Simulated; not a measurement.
# Ba3MgF8: the cell at several levels of theory, part 3 of 3

The system is Ba3MgF8, fluorite host, a generated structure that needn't be the ground state.

Plane waves. The steps go on from the part before.

### Step 4. Relaxing with PBEsol

It starts from the cell of step 2.

input.yaml

```yaml
crystal:
  lattice:
    - [4.0810912744, -5.9505173259, 0.0]
    - [4.0810912744, 5.9505173259, 0.0]
    - [0.0, 0.0, 4.4069547624]
  atoms:
    - { symbol: Ba, position: [0.0, 0.5, 0.0] }
    - { symbol: F, position: [0.4050094894, 0.1773084334, 0.5] }
    - { symbol: F, position: [0.1773084334, 0.4050094894, 0.5] }
    - { symbol: Mg, position: [0.5, 0.5, 0.5] }
    - { symbol: F, position: [0.8809187629, 0.1190812371, 0.0] }
    - { symbol: F, position: [0.6126039309, 0.3873960691, 0.0] }
    - { symbol: Ba, position: [0.0, 0.0, 0.5] }
    - { symbol: F, position: [0.3873960691, 0.6126039309, 0.0] }
    - { symbol: F, position: [0.1190812371, 0.8809187629, 0.0] }
    - { symbol: Ba, position: [0.5, 0.0, 0.0] }
    - { symbol: F, position: [0.8226915666, 0.5949905106, 0.5] }
    - { symbol: F, position: [0.5949905106, 0.8226915666, 0.5] }
kpoints:
  mp_grid: { grid: [4, 4, 6] }
hamiltonian:
  xc: pbesol
scf:
  occupations: { method: fermi_dirac, width: 0.02 }
relax:
  f_tol: 0.005
  cell: {}
```

What it wrote:

```text
Engine: dft, x86_64-unknown-linux-gnu
Pseudopotentials: kind: paw
Pseudopotential: Ba, paw, valence charge 10, recommended cutoff 420 eV (normal), Ba.paw
Pseudopotential: F, paw, valence charge 7, recommended cutoff 420 eV (normal), F.paw
Pseudopotential: Mg, paw, valence charge 10, recommended cutoff 420 eV (normal), Mg.paw
Functional definition: PBEsol
  exchange = pbesol_x
  correlation = pbesol_c
Crystal: 12 atoms, lattice volume = 214.042 Å³
Basis set: ecut = 420 eV, 4161 PW (Γ), exchange–correlation on 100×100×60 points (8 copies of the dense FFT grid, shifted against one another)
Bands: 60, of which v1, the nominal top of the filled ones, is band 48 counted from 1 (47 counted from 0)
Symmetry: 8 space group operations
Space group: Cmmm (ITA 65), of the structure as read, at distance tolerance 6.0e-5 Å
k-points: 28 of 96
Non-local potential: Ba, projectors of the file, l = 0: 3, l = 1: 2, l = 2: 2, l = 3: 2
Non-local potential: F, projectors of the file, l = 0: 2, l = 1: 2, l = 2: 1
Non-local potential: Mg, projectors of the file, l = 0: 3, l = 1: 2, l = 2: 1
PAW form: soft (Blöchl's): semilocal exchange-correlation on the pseudo side does not see the compensation charge
PAW frozen core: Ba, regenerated for the run's functional, and the local potential with it (the file was generated under x = pbe(κ = 0.804, μ = 0.2195149727645171), c = pbe(β = 0.06672455060314922))
PAW frozen core: F, regenerated for the run's functional, and the local potential with it (the file was generated under x = pbe(κ = 0.804, μ = 0.2195149727645171), c = pbe(β = 0.06672455060314922))
PAW frozen core: Mg, regenerated for the run's functional, and the local potential with it (the file was generated under x = pbe(κ = 0.804, μ = 0.2195149727645171), c = pbe(β = 0.06672455060314922))
PAW one-centre angular grid: Ba, 194 points (default); XC on 64 Gauss nodes
PAW one-centre angular grid: F, 110 points (default); XC on 64 Gauss nodes
PAW one-centre angular grid: Mg, 110 points (default); XC on 64 Gauss nodes
Initial density: superposition of atomic densities (neutral atoms: chi_scale 0, normalization atom), corrected by the library's trained network
Initial wavefunctions: pseudopotential atomic-orbital guess
Functional: x = pbesol(κ = 0.804, μ = 0.12345679012345678), c = pbesol(β = 0.046)
SCF iter   1: F=—  HF=-25925.014477 eV  |F-HF|=—  |Δ(HF+E_count)|=         —  Δρ=1.24e-2  dr2=2.11e-1  ethr=1.77e-3  ⟨swp⟩=8.1  Hψ=7808  notcnv=0  defer=10
preconditioner: auto → Resta (q_TF=auto, 2.387 Å⁻¹)  ε∞=3.2  [insulator: Δε(μ)=4.872 eV  Ē_g=15.905 eV  σ=0.020 eV  W_gap=1.00  n_scr=56 (ndim 8)  ℏωp=23.8 eV  f_vac=0.124  D(μ)=0.00/eV (n_scr^D=0)  ε∞_Penn≈3.2]
SCF iter   2: F=—  HF=-25924.958985 eV  |F-HF|=—  |Δ(HF+E_count)|=   5.55e-2  Δρ=2.96e-3  dr2=7.50e-3  ethr=2.20e-4  ⟨swp⟩=2.8  Hψ=3323  notcnv=0  defer=140
SCF iter   3: F=—  HF=-25924.957718 eV  |F-HF|=—  |Δ(HF+E_count)|=   1.27e-3  Δρ=6.87e-4  dr2=6.71e-4  ethr=7.81e-6  ⟨swp⟩=2.0  Hψ=3078  notcnv=0  defer=140
SCF iter   4: F=—  HF=-25924.958479 eV  |F-HF|=—  |Δ(HF+E_count)|=   7.61e-4  Δρ=1.50e-4  dr2=2.22e-5  ethr=6.99e-7  ⟨swp⟩=2.0  Hψ=2744  notcnv=0  defer=140
SCF iter   5: F=—  HF=-25924.958365 eV  |F-HF|=—  |Δ(HF+E_count)|=   1.13e-4  Δρ=6.06e-5  dr2=4.95e-6  ethr=2.31e-8  ⟨swp⟩=2.0  Hψ=3031  notcnv=0  defer=140
SCF iter   6: F=—  HF=-25924.958369 eV  |F-HF|=—  |Δ(HF+E_count)|=   3.95e-6  Δρ=2.21e-5  dr2=7.15e-7  ethr=5.16e-9  ⟨swp⟩=2.0  Hψ=2533  notcnv=0  defer=140
SCF iter   7: F=-25924.958370 eV  HF=-25924.958370 eV  |F-HF|=1.75e-7  |Δ(HF+E_count)|=   9.74e-7  Δρ=4.44e-6  dr2=5.02e-8  ethr=1.04e-10  ⟨swp⟩=4.0  Hψ=7267  notcnv=0
SCF 1 converged in 7 iterations: F = -25924.958370 eV  dr2 = 5.02e-8
relax step   1: F+E_penalty+E_count = -25924.95837046 eV  Δ(F+E_penalty+E_count) = +0.000e0 eV  max|allowed force component| = 9.652e-2 eV/Å  Δτ_max = 0.0000 Å  P = -2.994 GPa  Ω = 214.042 Å³  (7 SCF iters, dr2 threshold 1.00e-7 eV, accepted)
Crystal: 12 atoms, lattice volume = 192.334 Å³
Basis set: ecut = 420 eV, 3757 PW (Γ), exchange–correlation on 100×100×60 points (8 copies of the dense FFT grid, shifted against one another)
Initial density: handed on by an earlier stage of this run
Initial wavefunctions: those handed on with the density
iter 1 solved again at ethr=2.93e-4 eV; its pass at ethr=3.10e-3 eV (dr2=2.82e-1 eV) is discarded
SCF iter   1: F=—  HF=-25924.923704 eV  |F-HF|=—  |Δ(HF+E_count)|=         —  Δρ=1.14e-2  dr2=2.87e-1  ethr=2.93e-4  ⟨swp⟩=3.1  Hψ=7631  notcnv=0
preconditioner: auto → Resta (q_TF=auto, 2.430 Å⁻¹)  ε∞=3.3  [insulator: Δε(μ)=5.227 eV  Ē_g=16.458 eV  σ=0.020 eV  W_gap=1.00  n_scr=44 (ndim 8)  ℏωp=25.1 eV  f_vac=0.088  D(μ)=0.00/eV (n_scr^D=0)  ε∞_Penn≈3.3]
SCF iter   2: F=—  HF=-25924.850506 eV  |F-HF|=—  |Δ(HF+E_count)|=   7.32e-2  Δρ=6.12e-3  dr2=6.41e-2  ethr=2.93e-4  ⟨swp⟩=3.4  Hψ=2948  notcnv=0
SCF iter   3: F=—  HF=-25924.835703 eV  |F-HF|=—  |Δ(HF+E_count)|=   1.48e-2  Δρ=2.32e-3  dr2=1.86e-2  ethr=6.67e-5  ⟨swp⟩=3.1  Hψ=3406  notcnv=0  defer=168
SCF iter   4: F=—  HF=-25924.833460 eV  |F-HF|=—  |Δ(HF+E_count)|=   2.24e-3  Δρ=6.56e-4  dr2=9.18e-4  ethr=1.93e-5  ⟨swp⟩=3.0  Hψ=2766  notcnv=0  defer=168
SCF iter   5: F=—  HF=-25924.833972 eV  |F-HF|=—  |Δ(HF+E_count)|=   5.12e-4  Δρ=2.08e-4  dr2=7.86e-5  ethr=9.57e-7  ⟨swp⟩=2.1  Hψ=2847  notcnv=0  defer=168
SCF iter   6: F=—  HF=-25924.834072 eV  |F-HF|=—  |Δ(HF+E_count)|=   9.99e-5  Δρ=1.90e-4  dr2=4.22e-5  ethr=8.19e-8  ⟨swp⟩=2.0  Hψ=2894  notcnv=0  defer=168
SCF iter   7: F=—  HF=-25924.834083 eV  |F-HF|=—  |Δ(HF+E_count)|=   1.08e-5  Δρ=2.81e-5  dr2=1.36e-6  ethr=4.39e-8  ⟨swp⟩=2.0  Hψ=2660  notcnv=0  defer=168
SCF iter   8: F=-25924.834088 eV  HF=-25924.834087 eV  |F-HF|=3.54e-7  |Δ(HF+E_count)|=   4.62e-6  Δρ=1.07e-5  dr2=2.00e-7  ethr=1.25e-9  ⟨swp⟩=5.3  Hψ=5861  notcnv=0
SCF 2 converged in 8 iterations: F = -25924.834088 eV  dr2 = 2.00e-7
relax step   2: F+E_penalty+E_count = -25924.83408770 eV  Δ(F+E_penalty+E_count) = +1.243e-1 eV  max|allowed force component| = 7.128e-1 eV/Å  Δτ_max = 0.0721 Å  P = +5.539 GPa  Ω = 192.334 Å³  energy of the carried Pulay correction = +6.854e-2 eV  (8 SCF iters, dr2 threshold 1.20e-6 eV, rejected (line search))
Crystal: 12 atoms, lattice volume = 205.446 Å³
Basis set: ecut = 420 eV, 4001 PW (Γ), exchange–correlation on 100×100×60 points (8 copies of the dense FFT grid, shifted against one another)
iter 1 solved again at ethr=1.32e-4 eV; its pass at ethr=3.10e-3 eV (dr2=1.27e-1 eV) is discarded
SCF iter   1: F=—  HF=-25925.119368 eV  |F-HF|=—  |Δ(HF+E_count)|=         —  Δρ=8.10e-3  dr2=1.30e-1  ethr=1.32e-4  ⟨swp⟩=3.2  Hψ=7632  notcnv=0
preconditioner: auto → Resta (q_TF=auto, 2.403 Å⁻¹)  ε∞=3.2  [insulator: Δε(μ)=5.524 eV  Ē_g=16.353 eV  σ=0.020 eV  W_gap=1.00  n_scr=56 (ndim 8)  ℏωp=24.3 eV  f_vac=0.123  D(μ)=0.00/eV (n_scr^D=0)  ε∞_Penn≈3.2]
SCF iter   2: F=—  HF=-25925.085542 eV  |F-HF|=—  |Δ(HF+E_count)|=   3.38e-2  Δρ=4.50e-3  dr2=3.34e-2  ethr=1.32e-4  ⟨swp⟩=3.2  Hψ=2933  notcnv=0
SCF iter   3: F=—  HF=-25925.077613 eV  |F-HF|=—  |Δ(HF+E_count)|=   7.93e-3  Δρ=1.79e-3  dr2=8.78e-3  ethr=3.47e-5  ⟨swp⟩=3.2  Hψ=3550  notcnv=0  defer=112
SCF iter   4: F=—  HF=-25925.076767 eV  |F-HF|=—  |Δ(HF+E_count)|=   8.46e-4  Δρ=5.16e-4  dr2=6.01e-4  ethr=9.14e-6  ⟨swp⟩=3.1  Hψ=2711  notcnv=0  defer=112
SCF iter   5: F=—  HF=-25925.077102 eV  |F-HF|=—  |Δ(HF+E_count)|=   3.35e-4  Δρ=1.51e-4  dr2=4.40e-5  ethr=6.26e-7  ⟨swp⟩=2.0  Hψ=2927  notcnv=0  defer=112
SCF iter   6: F=—  HF=-25925.076974 eV  |F-HF|=—  |Δ(HF+E_count)|=   1.27e-4  Δρ=1.63e-4  dr2=3.33e-5  ethr=4.58e-8  ⟨swp⟩=2.0  Hψ=2820  notcnv=0  defer=112
SCF iter   7: F=—  HF=-25925.076976 eV  |F-HF|=—  |Δ(HF+E_count)|=   1.08e-6  Δρ=2.02e-5  dr2=7.36e-7  ethr=3.46e-8  ⟨swp⟩=2.0  Hψ=2548  notcnv=0  defer=112
SCF iter   8: F=—  HF=-25925.077112 eV  |F-HF|=—  |Δ(HF+E_count)|=   1.36e-4  Δρ=5.92e-6  dr2=7.07e-8  ethr=7.67e-10  ⟨swp⟩=2.0  Hψ=2947  notcnv=0  defer=112
SCF iter   9: F=—  HF=-25925.077112 eV  |F-HF|=—  |Δ(HF+E_count)|=   1.84e-7  Δρ=5.71e-6  dr2=4.06e-8  ethr=7.36e-11  ⟨swp⟩=2.0  Hψ=2828  notcnv=0  defer=112
SCF iter  10: F=—  HF=-25925.077112 eV  |F-HF|=—  |Δ(HF+E_count)|=   3.38e-9  Δρ=1.15e-6  dr2=2.11e-9  ethr=4.23e-11  ⟨swp⟩=2.0  Hψ=2535  notcnv=0  defer=112
SCF iter  11: F=-25925.077112 eV  HF=-25925.077112 eV  |F-HF|=1.64e-10  |Δ(HF+E_count)|=   1.74e-9  Δρ=2.29e-7  dr2=9.62e-11  ethr=1.00e-12  ⟨swp⟩=4.2  Hψ=7411  notcnv=0
SCF 3 converged in 11 iterations: F = -25925.077112 eV  dr2 = 9.62e-11
relax step   3: F+E_penalty+E_count = -25925.07711174 eV  Δ(F+E_penalty+E_count) = -1.187e-1 eV  max|allowed force component| = 2.091e-2 eV/Å  Δτ_max = 0.0124 Å  P = -0.365 GPa  Ω = 205.446 Å³  energy of the carried Pulay correction = +2.629e-2 eV  (11 SCF iters, accepted)
[... 10 lines left out ...]
relax step   4: F+E_penalty+E_count = -25925.08260604 eV  Δ(F+E_penalty+E_count) = -5.494e-3 eV  max|allowed force component| = 1.066e-2 eV/Å  Δτ_max = 0.0037 Å  P = +0.044 GPa  Ω = 204.199 Å³  energy of the carried Pulay correction = +3.020e-2 eV  (5 SCF iters, dr2 threshold 5.65e-7 eV, accepted)
[... 9 lines left out ...]
relax step   5: F+E_penalty+E_count = -25925.08255211 eV  Δ(F+E_penalty+E_count) = +5.393e-5 eV  max|allowed force component| = 3.448e-3 eV/Å  Δτ_max = 0.0009 Å  P = +0.020 GPa  Ω = 204.242 Å³  energy of the carried Pulay correction = +3.006e-2 eV  (5 SCF iters, dr2 threshold 3.68e-8 eV, accepted)
[... 10 lines left out ...]
relax step   6: F+E_penalty+E_count = -25925.08251877 eV  Δ(F+E_penalty+E_count) = +3.334e-5 eV  max|allowed force component| = 4.306e-4 eV/Å  Δτ_max = 0.0009 Å  P = +0.001 GPa  Ω = 204.265 Å³  energy of the carried Pulay correction = +2.999e-2 eV  (5 SCF iters, dr2 threshold 6.42e-9 eV, accepted)
[... 11 lines left out ...]
relax step   7: F+E_penalty+E_count = -25925.06057423 eV  Δ(F+E_penalty+E_count) = +2.194e-2 eV  max|allowed force component| = 4.161e-4 eV/Å  Δτ_max = 0.0000 Å  P = -0.241 GPa  Ω = 204.265 Å³  stress off target by 2.68e-1 GPa  SCF on the basis re-selected at this cell (its energy is not comparable with the rows above)  (6 SCF iters)
[... 11 lines left out ...]
relax step   8: F+E_penalty+E_count = -25925.06338423 eV  Δ(F+E_penalty+E_count) = -2.810e-3 eV  max|allowed force component| = 4.664e-4 eV/Å  Δτ_max = 0.0023 Å  P = -0.005 GPa  Ω = 203.548 Å³  energy of the carried Pulay correction = +2.234e-3 eV  (5 SCF iters, dr2 threshold 1.80e-7 eV, accepted)
iter 1 solved again at ethr=1.02e-7 eV; its pass at ethr=3.10e-3 eV (dr2=9.76e-5 eV) is discarded
SCF iter   1: F=—  HF=-25925.060921 eV  |F-HF|=—  |Δ(HF+E_count)|=         —  Δρ=3.61e-5  dr2=4.62e-7  ethr=1.02e-7  ⟨swp⟩=3.3  Hψ=14609  notcnv=0
preconditioner: auto → Resta (q_TF=auto, 2.407 Å⁻¹)  ε∞=3.3  [insulator: Δε(μ)=5.234 eV  Ē_g=16.274 eV  σ=0.020 eV  W_gap=1.00  n_scr=56 (ndim 8)  ℏωp=24.4 eV  f_vac=0.112  D(μ)=0.00/eV (n_scr^D=0)  ε∞_Penn≈3.3]
SCF iter   2: F=—  HF=-25925.061249 eV  |F-HF|=—  |Δ(HF+E_count)|=   3.28e-4  Δρ=1.56e-5  dr2=1.62e-7  ethr=4.81e-10  ⟨swp⟩=3.2  Hψ=3641  notcnv=0
SCF iter   3: F=—  HF=-25925.061249 eV  |F-HF|=—  |Δ(HF+E_count)|=   1.08e-7  Δρ=7.58e-6  dr2=2.85e-8  ethr=1.69e-10  ⟨swp⟩=2.0  Hψ=2766  notcnv=0
SCF iter   4: F=—  HF=-25925.061249 eV  |F-HF|=—  |Δ(HF+E_count)|=   6.24e-8  Δρ=9.55e-7  dr2=2.35e-9  ethr=2.97e-11  ⟨swp⟩=2.0  Hψ=2693  notcnv=0
SCF iter   5: F=—  HF=-25925.061249 eV  |F-HF|=—  |Δ(HF+E_count)|=   7.25e-9  Δρ=7.11e-7  dr2=9.41e-10  ethr=2.45e-12  ⟨swp⟩=2.0  Hψ=2882  notcnv=0
SCF iter   6: F=—  HF=-25925.061249 eV  |F-HF|=—  |Δ(HF+E_count)|=   1.97e-9  Δρ=4.72e-7  dr2=2.71e-10  ethr=1.00e-12  ⟨swp⟩=2.0  Hψ=2808  notcnv=0
SCF iter   7: F=-25925.061249 eV  HF=-25925.061249 eV  |F-HF|=3.64e-12  |Δ(HF+E_count)|=  1.53e-10  Δρ=8.21e-8  dr2=5.51e-12  ethr=1.00e-12  ⟨swp⟩=6.0  Hψ=6476  notcnv=0
SCF 9 converged in 7 iterations: F = -25925.061249 eV  dr2 = 5.51e-12
relax step   9: F+E_penalty+E_count = -25925.06124914 eV  Δ(F+E_penalty+E_count) = +2.135e-3 eV  max|allowed force component| = 5.200e-4 eV/Å  Δτ_max = 0.0000 Å  P = -0.018 GPa  Ω = 203.548 Å³  stress off target by 2.38e-2 GPa  SCF on the basis re-selected at this cell (its energy is not comparable with the rows above)  (7 SCF iters)
basis re-selected at this cell: Δ(F+E_penalty+E_count) = +2.135e-3 eV, ΔP = -0.013 GPa vs the last step (what re-selecting the basis moved, of the pressure what is left beyond the Pulay correction that the steps carried, after the strain that the cell walked since its last selection, with what the two solves' SCF thresholds leave and, on support functions, any second-order correction that the steps lacked; it is no measure of the basis error at this ecutwfc). This SCF's stress stands 2.38e-2 GPa from its target on what of the cell is left free (relax.cell.stress_tol is 5.00e-2 GPa) and its largest allowed force component is 5.20e-4 eV/Å (relax.f_tol is 5.00e-3 eV/Å): within both
SCF converged after 7 iterations
Free energy (F): -25925.061249 eV
Harris-Foulkes:  -25925.061249 eV  (|F-HF|=3.64e-12)
Internal energy: -25925.061249 eV  (E = F + TS)
E sigma→0 (E₀):  -25925.061249 eV
Fermi energy:    7.006706 eV
--- Per-component energies (eV) ---
  E_band       = -673.428968
  E_kinetic    = 2240.678396
  E_local      = -7443.036107  (includes V_loc(G=0)·N_el)
  E_nonlocal   = 860.658267
  E_hartree    = 2799.263161
  E_xc         = -1165.491980
  E_vxc        = -1264.481237  (∫ρ·V_xc dr)
  E_paw        = -17252.420440  (= ΣΔE_a)
  E_vpaw       = -665.790687  (= ΣTr[D̂ρ^β])
  E_aug_tail   = 0.016229  (compensation charges beyond the density's cutoff)
  E_ewald      = -5965.581479
  E_core_change = 0.852703  (= ΣΔE_core)
  E_smearing   = -0.000000  (= −TS)
  E_closure    = -0.000000  (closes the sum)
  Σ components = -25925.061249   (vs F -25925.061249, Δ=0.00e0)
--- Forces (eV/Å), atoms counted from 1 ---
  atom   1  Ba     0.00000000    -0.00000000     0.00000000
  atom   2  F     -0.00036352    -0.00030671     0.00000000
  atom   3  F     -0.00036352     0.00030671    -0.00000000
  atom   4  Mg     0.00000000     0.00000000     0.00000000
  atom   5  F      0.00000000    -0.00023383     0.00000000
  atom   6  F     -0.00000000    -0.00052005    -0.00000000
  atom   7  Ba     0.00000000     0.00000000     0.00000000
  atom   8  F      0.00000000     0.00052005     0.00000000
  atom   9  F     -0.00000000     0.00023383    -0.00000000
  atom  10  Ba     0.00000000    -0.00000000     0.00000000
  atom  11  F      0.00036352    -0.00030671     0.00000000
  atom  12  F      0.00036352     0.00030671    -0.00000000
  max |Σ_I F_I| component: 2.17e-19 eV/Å
--- Stress (GPa, compression-positive) ---
       -0.014401       0.000000      -0.000000
        0.000000      -0.016299       0.000000
       -0.000000       0.000000      -0.023789
  P = ⅓ Tr σ = -0.0182 GPa (-0.182 kbar)
--- Band table (eV; the first three rows and the last of 28) ---
  k-point 0: bands = ["-68.0939", "-35.0536", "-35.0310", "-35.0144", "-19.8334", "-19.2944", "-19.1974", "-16.7366", "-16.4328", "-15.8950", "-15.7644", "-15.7476", "-15.6088", "-14.8887", "-14.7875", "-5.1557", "-5.0571", "-4.7950", "-4.6520", "-4.5196", "-4.4374", "-4.4314", "-4.2630", "-4.0682", "0.9029", "1.0878", "1.2554", "1.3315", "1.9361", "2.0180", "2.1047", "2.2088", "2.2313", "2.3551", "2.4039", "2.4966", "2.5225", "2.5886", "2.6506", "2.8203", "2.9872", "3.1593", "3.2687", "3.4684", "3.7979", "3.9193", "3.9906", "4.3358", "9.6126", "10.9377", "12.1907", "12.3756", "12.4155", "12.4204", "12.6157", "12.8413", "13.1961", "13.3657", "13.5240", "14.2522"]
  k-point 1: bands = ["-68.0939", "-35.0537", "-35.0309", "-35.0144", "-19.7819", "-19.2922", "-19.1766", "-16.7275", "-16.4901", "-15.8894", "-15.7877", "-15.7493", "-15.6443", "-14.8925", "-14.8026", "-5.0882", "-5.0195", "-4.9087", "-4.6388", "-4.5718", "-4.4771", "-4.4500", "-4.2944", "-4.1240", "1.0134", "1.2833", "1.3262", "1.3676", "1.8772", "1.9211", "2.1154", "2.3091", "2.3430", "2.4160", "2.4302", "2.4492", "2.4624", "2.5882", "2.6711", "2.7333", "2.9712", "3.0499", "3.2597", "3.6562", "3.7039", "3.9522", "3.9646", "4.3459", "9.9992", "11.1188", "11.4844", "11.9393", "12.3867", "12.6817", "12.8283", "13.1865", "13.2887", "13.4694", "13.6635", "14.0970"]
  k-point 2: bands = ["-68.0939", "-35.0539", "-35.0309", "-35.0144", "-19.6600", "-19.3034", "-19.1338", "-16.7091", "-16.6063", "-15.8783", "-15.8698", "-15.7175", "-15.7164", "-14.8987", "-14.8348", "-5.1202", "-4.9348", "-4.9314", "-4.6873", "-4.6111", "-4.5732", "-4.4846", "-4.3539", "-4.2304", "1.2509", "1.3166", "1.4419", "1.8283", "1.8925", "1.9481", "1.9619", "2.0512", "2.3562", "2.3563", "2.3740", "2.4384", "2.5181", "2.6860", "2.7738", "2.8101", "2.9354", "3.1254", "3.2230", "3.6459", "3.7727", "3.9451", "3.9496", "4.3688", "10.7541", "10.7582", "11.6210", "11.6445", "12.3725", "12.6333", "13.1057", "13.1814", "13.5096", "13.6366", "13.7124", "13.7416"]
  k-point 27: bands = ["-68.0939", "-35.0541", "-35.0309", "-35.0144", "-19.5792", "-19.3180", "-19.1122", "-16.8902", "-16.4751", "-15.9446", "-15.8399", "-15.7791", "-15.6764", "-15.0436", "-14.7062", "-5.2643", "-5.1181", "-4.8370", "-4.7826", "-4.5315", "-4.5074", "-4.3758", "-4.3304", "-4.2828", "0.9816", "1.1791", "1.6113", "1.7543", "1.9052", "1.9484", "1.9514", "2.1355", "2.2677", "2.3055", "2.3320", "2.5603", "2.6263", "2.6434", "3.0158", "3.1018", "3.1075", "3.2599", "3.4333", "3.5713", "3.6176", "3.7699", "3.9571", "4.1678", "9.9173", "11.2726", "11.9449", "12.4180", "12.4645", "12.4826", "12.7484", "13.3982", "13.5879", "13.6178", "14.4108", "14.4450"]
--- Relaxed structure (7 steps of the walk, 6 accepted, 2 SCFs on fresh bases) ---
  F+E_penalty+E_count = -25925.06124914 eV   max|allowed force component| = 5.200e-4 eV/Å   (the final SCF, on the basis selected at the relaxed cell)
  cell:  # Å, volume = 203.5483 Å³
    - [4.030178085409071, -5.864978160677968, 1.2335547736590203e-17]
    - [4.030178085409071, 5.864978160677968, -1.2335547736590209e-17]
    - [-3.121537468400255e-33, -9.135710034481184e-18, 4.305730770378654]
  atoms:
    - { symbol: Ba, position: [5.551115123125783e-17, 0.49999999999999994, 0.0] }
    - { symbol: F, position: [0.40359064798675703, 0.17532441694708456, 0.5] }
    - { symbol: F, position: [0.17532441694708456, 0.40359064798675703, 0.5] }
    - { symbol: Mg, position: [0.5, 0.5, 0.5] }
    - { symbol: F, position: [0.8804803005855389, 0.11951969941446106, 6.572924342466017e-20] }
    - { symbol: F, position: [0.6112616682348638, 0.38873833176513617, 2.0121663036202451e-19] }
    - { symbol: Ba, position: [-5.709460509599714e-21, 3.4955874309159084e-21, 0.5] }
    - { symbol: F, position: [0.38873833176513617, 0.6112616682348638, -2.0121663036202442e-19] }
    - { symbol: F, position: [0.11951969941446106, 0.8804803005855389, -6.572924342466017e-20] }
    - { symbol: Ba, position: [0.49999999999999994, 5.551115123125783e-17, 0.0] }
    - { symbol: F, position: [0.8246755830529154, 0.5964093520132431, 0.5] }
    - { symbol: F, position: [0.5964093520132431, 0.8246755830529154, 0.5] }
```

Wall time 14 s (1 × NVIDIA H100 80GB HBM3 with 2 threads of AMD EPYC 7R13 (Zen 3), shared host); peak host memory 1.2 GiB.

Step by step:

| step | energy change (meV/atom) | largest force (eV/Å) | pressure (GPa) | volume (Å³/atom) |
| --- | --- | --- | --- | --- |
| 1 | 0.0 | 0.0965 | -2.99 | 17.837 |
| 2* | 10.4 | 0.7128 | 5.54 | 16.028 |
| 3 | -9.9 | 0.0209 | -0.36 | 17.121 |
| 4 | -10.4 | 0.0107 | 0.04 | 17.017 |
| 5 | -10.3 | 0.0034 | 0.02 | 17.020 |
| 6 | -10.3 | 0.0004 | 0.00 | 17.022 |
| 7 | -8.5 | 0.0004 | -0.24 | 17.022 |
| 8 | -8.8 | 0.0005 | 0.00 | 16.962 |
| 9 | -8.6 | 0.0005 | -0.02 | 16.962 |

A star marks a trial step that the optimiser took back.

Steps 7, 9 solve the same cell on a plane-wave basis chosen anew, so the energy can jump there without a move.

The table lists every geometry solved, with passes on a fresh basis, whose energies don't compare exactly with the rows above.

```
                       before   after   change
                a (Å)   8.162   8.060  -1.25 %
                b (Å)  11.901  11.730  -1.44 %
                c (Å)   4.407   4.306  -2.30 %
     volume (Å³/atom)  17.837  16.962  -4.90 %
shortest distance (Å)   2.178   2.162  -0.73 %
          space group    Cmmm    Cmmm     same
```

### Step 5. Results

What follows sums up all 3 parts.

```
 level  a (Å)   b (Å)  c (Å)  volume (Å³/atom)  space group  SCF geometries
   PBE  8.162  11.901  4.407            17.837         Cmmm              14
r2SCAN  8.090  11.793  4.352            17.300         Cmmm               6
PBEsol  8.060  11.730  4.306            16.962         Cmmm               9
```

**Reading.** The first relaxation changed the volume by +8.3 % from the start. PBEsol gives the smallest cell and PBE the largest; they differ by 5.2 % in volume, a mean of 1.7 % in length.
